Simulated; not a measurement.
**Monolayer Te2W (1H type, a generated structure): simulated STM**

The task: relax monolayer Te2W (1H type, a generated structure) and compute the vacuum tail of its states by energy, as an STM tip samples it.

Method: DFT PBE+D3(BJ), scalar-relativistic, plane waves, PAW.

### 1 The structure to begin with

It takes space group P-6m2 (No. 187, hexagonal). Conventional cell: a = 3.874 Å, b = 3.874 Å, c = 23.637 Å, α = 90.00°, β = 90.00°, γ = 120.00°. W (site symmetry -6m2) is surrounded by 6 Te at 2.88 Å. Around Te (site symmetry 3m) lie 3 W at 2.88 Å.

As a file:

```xyz
3
Lattice="3.8740 0.0000 0.0000 -1.9370 3.3550 0.0000 0.0000 0.0000 23.6370" Properties=species:S:1:pos:R:3 pbc="T T T"
W     0.0000    0.0000   11.8185
Te    0.0000    2.2366   13.6370
Te    0.0000    2.2366   10.0000
```

Free-standing sheet.

### 2 Relaxing the sheet and its cell in the plane

input.yaml

```yaml
crystal:
  lattice:
    - [3.87396272, 0.0, 0.0]
    - [-1.93698136, 3.35495013, 0.0]
    - [0.0, 0.0, 23.6369606069]
  atoms:
    - { symbol: W, position: [0.0, 0.0, 0.5] }
    - { symbol: Te, position: [0.33333333, 0.66666667, 0.5769337621] }
    - { symbol: Te, position: [0.33333333, 0.66666667, 0.4230662379] }
basis:
  ecutwfc: 420
  fft_grid_basis: typed
kpoints:
  mp_grid: { grid: [12, 12, 1] }
hamiltonian:
  xc: pbe
  dispersion: d3bj
scf:
  occupations: { method: gaussian, width: 0.05 }
output:
  forces: true
  eigenvalues: true
  stress: true
efield:
  axis: 3
  dipole_correction: true
  ramp_width: 0.04
relax:
  adjacent_minimum: "off"
  f_tol: 0.02
  max_steps: 60
  cell: { fix: [c, alpha, beta], stress_tol: 0.05 }
```

Started as:

```bash
> dft run input.yaml --threads 1 --pin off --max-ram 2211MiB --backend cpu --events-out ev --progress --plain --runs-dir out
```

The log of the run:

```text
Warning: RAYON_NUM_THREADS=1 ignored (pool sized by the plan → 1); use --threads N
Engine: dft, aarch64-unknown-linux-gnu
Pseudopotentials: kind: paw
Pseudopotential: W, paw, valence charge 14, recommended cutoff 420 eV (normal), W.paw
Pseudopotential: Te, paw, valence charge 16, recommended cutoff 420 eV (normal), Te.paw
Functional definition: PBE
  parameter kappa = 0.804
  parameter beta = 0.06672455060314922
  exchange = pbe_x(kappa = kappa, mu = beta*pi^2/3)
  correlation = pbe_c(beta = beta)
Crystal: 3 atoms, lattice volume = 307.208 Å³
Basis set: ecut = 420 eV, 6043 PW (Γ), exchange–correlation on 54×54×320 points (8 copies of the dense FFT grid, shifted against one another)
Bands: 28, of which v1, the nominal top of the filled ones, is band 23 counted from 1 (22 counted from 0)
Symmetry: 6 space group operations
k-points: 19 of 144 (time reversal used)
Non-local potential: W, projectors of the file, l = 0: 3, l = 1: 2, l = 2: 2, l = 3: 1
Non-local potential: Te, projectors of the file, l = 0: 2, l = 1: 2, l = 2: 2, l = 3: 2
PAW form: soft (Blöchl's): semilocal exchange-correlation on the pseudo side does not see the compensation charge
PAW one-centre angular grid: W, 590 points (default); XC on 64 Gauss nodes
PAW one-centre angular grid: Te, 590 points (default); XC on 64 Gauss nodes
Initial density: superposition of atomic densities (neutral atoms: chi_scale 0, normalization atom), corrected by the library's trained network
Initial wavefunctions: pseudopotential atomic-orbital guess
Functional: x = pbe(κ = 0.804, μ = 0.2195149727645171), c = pbe(β = 0.06672455060314922)
SCF iter   1: F=—  HF=-24345.342229 eV  |F-HF|=—  |Δ(HF+E_count)|=         —  Δρ=2.10e-3  dr2=7.39e-3  ethr=1.77e-3  p=0.000 e·Å  D=2.82e-14 V/Å  ΔV_dip=-0.00 eV  dr2_dipole=7.30e-10  V_vac-E_F(+/−)=4.65/4.65 eV  ⟨swp⟩=9.2  Hψ=2679  notcnv=0
efield: sawtooth ramp at fractional position 0.9800 (placed from the atoms, in the widest stretch of the axis that holds none; the zero of the levels goes with the place), width 0.0400; the density the first Hamiltonian is built on has a dipole p = 0.000 e·Å; the dipole correction subtracts the counter field D = 2.82e-14 V/Å, which shifts the + side's vacuum level by -0.00 eV against the − side's; the planar-averaged density in the ramp window peaks in size at 8.1e-6 e/Å³
preconditioner: auto → Resta (q_TF=auto, 1.988 Å⁻¹)  ε∞=2.9  [insulator: Δε(μ)=0.603 eV  Ē_g=6.589 eV  σ=0.050 eV  W_gap=1.00  n_scr=44 (ndim 8)  ℏωp=9.0 eV  f_vac=0.686  D(μ)=0.00/eV (n_scr^D=0)  ε∞_Penn≈2.9  vacuum switching on, ρ_ref=3.1e-3 e/Å³]
SCF iter   2: F=—  HF=-24345.348725 eV  |F-HF|=—  |Δ(HF+E_count)|=   6.50e-3  Δρ=1.19e-3  dr2=3.83e-3  ethr=1.61e-5  p=0.000 e·Å  D=4.62e-6 V/Å  ΔV_dip=-0.00 eV  dr2_dipole=4.47e-9  V_vac-E_F(+/−)=4.66/4.66 eV  ⟨swp⟩=3.0  Hψ=1316  notcnv=0  defer=18
SCF iter   3: F=—  HF=-24345.351232 eV  |F-HF|=—  |Δ(HF+E_count)|=   2.51e-3  Δρ=8.00e-4  dr2=4.59e-3  ethr=8.32e-6  p=-0.000 e·Å  D=-9.96e-6 V/Å  ΔV_dip=0.00 eV  dr2_dipole=1.17e-8  V_vac-E_F(+/−)=4.58/4.58 eV  ⟨swp⟩=2.0  Hψ=645  notcnv=0  defer=18
SCF iter   4: F=—  HF=-24345.351294 eV  |F-HF|=—  |Δ(HF+E_count)|=   6.18e-5  Δρ=1.21e-4  dr2=3.88e-5  ethr=8.32e-6  p=0.000 e·Å  D=1.18e-6 V/Å  ΔV_dip=-0.00 eV  dr2_dipole=2.14e-10  V_vac-E_F(+/−)=4.59/4.59 eV  ⟨swp⟩=2.0  Hψ=607  notcnv=0  defer=18
SCF iter   5: F=—  HF=-24345.351344 eV  |F-HF|=—  |Δ(HF+E_count)|=   5.02e-5  Δρ=3.35e-5  dr2=5.19e-6  ethr=8.42e-8  p=-0.000 e·Å  D=-2.18e-6 V/Å  ΔV_dip=0.00 eV  dr2_dipole=6.58e-10  V_vac-E_F(+/−)=4.58/4.58 eV  ⟨swp⟩=2.0  Hψ=684  notcnv=0  defer=18
SCF iter   6: F=—  HF=-24345.351346 eV  |F-HF|=—  |Δ(HF+E_count)|=   1.60e-6  Δρ=1.15e-5  dr2=6.22e-7  ethr=1.13e-8  p=0.000 e·Å  D=7.12e-6 V/Å  ΔV_dip=-0.00 eV  dr2_dipole=6.92e-9  V_vac-E_F(+/−)=4.58/4.58 eV  ⟨swp⟩=2.0  Hψ=648  notcnv=0  defer=18
SCF iter   7: F=—  HF=-24345.351346 eV  |F-HF|=—  |Δ(HF+E_count)|=   6.21e-7  Δρ=4.21e-6  dr2=6.11e-7  ethr=2.17e-10  p=-0.000 e·Å  D=-3.47e-5 V/Å  ΔV_dip=0.00 eV  dr2_dipole=1.63e-7  V_vac-E_F(+/−)=4.57/4.57 eV  ⟨swp⟩=11.9  Hψ=2592  notcnv=0
SCF iter   8: F=-24345.351346 eV  HF=-24345.351346 eV  |F-HF|=4.79e-8  |Δ(HF+E_count)|=   8.26e-8  Δρ=2.25e-6  dr2=9.13e-8  ethr=2.17e-10  p=0.000 e·Å  D=1.29e-5 V/Å  ΔV_dip=-0.00 eV  dr2_dipole=2.28e-8  V_vac-E_F(+/−)=4.57/4.57 eV  ⟨swp⟩=4.1  Hψ=2199  notcnv=0
SCF 1 converged in 8 iterations: F = -24345.351346 eV  dr2 = 9.13e-8
relax step   1: F+E_penalty+E_count = -24345.35134620 eV  Δ(F+E_penalty+E_count) = +0.000e0 eV  max|allowed force component| = 1.447e0 eV/Å  Δτ_max = 0.0000 Å  P = -3.713 GPa  Ω = 307.208 Å³  fix = [c, alpha, beta]  reactions: c -2.746 GPa  (8 SCF iters, dr2 threshold 1.00e-7 eV, accepted)
[... 19 lines left out ...]
relax step   2: F+E_penalty+E_count = -24345.59421363 eV  Δ(F+E_penalty+E_count) = -2.429e-1 eV  max|allowed force component| = 2.210e0 eV/Å  Δτ_max = 0.1998 Å  P = +0.954 GPa  Ω = 282.511 Å³  energy of the carried Pulay correction = +1.255e-3 eV  fix = [c, alpha, beta]  reactions: c +4.054 GPa  (9 SCF iters, dr2 threshold 3.00e-7 eV, accepted)
[... 15 lines left out ...]
relax step   3: F+E_penalty+E_count = -24346.07690741 eV  Δ(F+E_penalty+E_count) = -4.827e-1 eV  max|allowed force component| = 1.173e-1 eV/Å  Δτ_max = 0.1967 Å  P = -0.505 GPa  Ω = 258.208 Å³  energy of the carried Pulay correction = +2.597e-3 eV  fix = [c, alpha, beta]  reactions: c -0.266 GPa  (9 SCF iters, dr2 threshold 3.00e-7 eV, accepted)
[... 13 lines left out ...]
relax step   4: F+E_penalty+E_count = -24346.08686131 eV  Δ(F+E_penalty+E_count) = -9.954e-3 eV  max|allowed force component| = 6.047e-2 eV/Å  Δτ_max = 0.0100 Å  P = +0.210 GPa  Ω = 250.182 Å³  energy of the carried Pulay correction = +3.066e-3 eV  fix = [c, alpha, beta]  reactions: c +0.139 GPa  (7 SCF iters, dr2 threshold 3.00e-7 eV, accepted)
[... 13 lines left out ...]
relax step   5: F+E_penalty+E_count = -24346.08817837 eV  Δ(F+E_penalty+E_count) = -1.317e-3 eV  max|allowed force component| = 5.317e-3 eV/Å  Δτ_max = 0.0012 Å  P = -0.006 GPa  Ω = 252.182 Å³  energy of the carried Pulay correction = +2.948e-3 eV  fix = [c, alpha, beta]  reactions: c -0.014 GPa  (7 SCF iters, dr2 threshold 2.29e-7 eV, accepted)
[... 15 lines left out ...]
relax step   6: F+E_penalty+E_count = -24346.08593740 eV  Δ(F+E_penalty+E_count) = +2.241e-3 eV  max|allowed force component| = 4.731e-3 eV/Å  Δτ_max = 0.0000 Å  P = -0.010 GPa  Ω = 252.182 Å³  fix = [c, alpha, beta]  reactions: c -0.014 GPa  stress off target by 8.02e-3 GPa on what of the cell is left free  SCF on the basis re-selected at this cell (its energy is not comparable with the rows above)  (9 SCF iters)
basis re-selected at this cell: Δ(F+E_penalty+E_count) = +2.241e-3 eV, ΔP = -0.004 GPa vs the last step (what re-selecting the basis moved, of the pressure what is left beyond the Pulay correction that the steps carried, after the strain that the cell walked since its last selection, with what the two solves' SCF thresholds leave and, on support functions, any second-order correction that the steps lacked; it is no measure of the basis error at this ecutwfc). The dense FFT grid was sized anew with the basis: this SCF ran on 24×24×160 points, the steps before it on 27×27×160, so part of this shift can come from that change (see relax.cell in the input reference). This SCF's stress stands 8.02e-3 GPa from its target on what of the cell is left free (relax.cell.stress_tol is 5.00e-2 GPa) and its largest allowed force component is 4.73e-3 eV/Å (relax.f_tol is 2.00e-2 eV/Å): within both
SCF converged after 9 iterations
Free energy (F): -24346.085937 eV
Harris-Foulkes:  -24346.085937 eV  (|F-HF|=5.46e-11)
Internal energy: -24346.085937 eV  (E = F + TS)
E sigma→0 (E₀):  -24346.085937 eV
Fermi energy:    1.159321 eV
Dipole field:    D = -0.000000 V/Å  (p = -0.000000 e·Å, saw-weighted, corrected)
Work function:   Φ+ = 4.0440 eV   Φ− = 4.0440 eV
Levels:          The Fermi level and band energies are counted from a zero that moves with the ramp; work functions are not
--- Per-component energies (eV) ---
  E_band       = -1165.488822
  E_kinetic    = 813.185943
  E_local      = -44278.717177  (includes V_loc(G=0)·N_el)
  E_nonlocal   = -618.297915
  E_hartree    = 22126.401628
  E_xc         = -515.785427
  E_vxc        = -447.521634  (∫ρ·V_xc dr)
  E_paw        = -17888.508004  (= ΣΔE_a)
  E_vpaw       = -886.940733  (= ΣTr[D̂ρ^β])
  E_aug_tail   = -0.000392  (compensation charges beyond the density's cutoff)
  E_efield     = 0.000000  (sawtooth field / dipole correction)
  E_vefield    = 0.000000  (∫n·V_field dr)
  E_ewald      = 16016.802214
  E_disp       = -1.166807  (pairwise vdW)
  E_smearing   = -0.000000  (= −TS)
  E_closure    = 0.000000  (closes the sum)
  Σ components = -24346.085937   (vs F -24346.085937, Δ=0.00e0)
--- Forces (eV/Å), atoms counted from 1 ---
  atom   1  W      0.00000000     0.00000000     0.00002768
  atom   2  Te    -0.00000000    -0.00000000    -0.00473077
  atom   3  Te    -0.00000000    -0.00000000     0.00470280
  max |Σ_I F_I| component: 2.99e-7 eV/Å
--- Stress (GPa, compression-positive) ---
       -0.008016       0.000000      -0.000000
        0.000000      -0.008016       0.000000
       -0.000000       0.000000      -0.014421
  P = ⅓ Tr σ = -0.0102 GPa (-0.102 kbar)
--- Band table (eV; the first three rows and the last of 19) ---
  k-point 0: bands = ["-73.2820", "-37.5584", "-37.5125", "-37.5125", "-36.0775", "-36.0775", "-36.0661", "-36.0661", "-36.0139", "-36.0139", "-36.0039", "-36.0004", "-36.0004", "-35.9956", "-12.5795", "-11.4285", "-5.1430", "-1.5638", "-1.1982", "-1.1982", "-0.2781", "-0.2781", "-0.0753", "3.7423", "3.7423", "4.0069", "4.0069", "4.4412"]
[... 3 lines left out ...]
--- Relaxed structure (5 steps of the walk, 5 accepted, 1 SCFs on fresh bases) ---
  F+E_penalty+E_count = -24346.08593740 eV   max|allowed force component| = 4.731e-3 eV/Å   (the final SCF, on the basis selected at the relaxed cell)
  cell:  # Å, volume = 252.1817 Å³
    - [3.509907030438244, 0.0, -5.270039019254449e-131]
    - [-1.754953515219122, 3.03966865328112, 9.81987447933161e-131]
    - [-3.215511187812728e-130, 5.06201664209856e-130, 23.6369606069]
  atoms:
    - { symbol: W, position: [3.7007434429898756e-17, 3.289549685743081e-17, 0.4999999660374371] }
    - { symbol: Te, position: [0.3333333333333335, 0.6666666666666669, 0.577176658948759] }
    - { symbol: Te, position: [0.3333333333333335, 0.6666666666666669, 0.42282337501380374] }
```

Wall time 1.8 min (1 thread of Arm Neoverse V1, shared host); peak memory 0.52 GiB.

The steps of the relaxation:

```csv
step,E - E(step 1) (eV/cell),largest force component (eV/Å)
1,0.0000,1.4465
2,-0.2429,2.2102
3,-0.7256,0.1173
4,-0.7355,0.0605
5,-0.7368,0.0053
6,-0.7346,0.0047
```

Step 1 is the start. Step 6 repeats the geometry before it on a plane-wave basis chosen anew for that cell, so its energy need not be comparable with the rows above.

|  | before | after | change |
| --- | --- | --- | --- |
| a (Å) | 3.874 | 3.510 | -9.4 % |
| b (Å) | 3.874 | 3.510 | -9.4 % |
| γ (°) | 120.00 | 120.00 | +0.0 % |
| thickness between outer atoms (Å) | 3.637 | 3.648 | +0.3 % |

The cell repeats along c, and a dipole correction in the vacuum removes the field between the copies.

From the log: gap on the mesh 1.20 eV.

### 3 The cell for the images

Clean surface before relaxation. Layers, bottom to top:

| plane | atoms per cell | height over the lowest (Å) |
| --- | --- | --- |
| 1 | Te | 0.00 |
| 2 | W | 1.82 |
| 3 | Te | 3.65 |

[end of part 1 of 2]
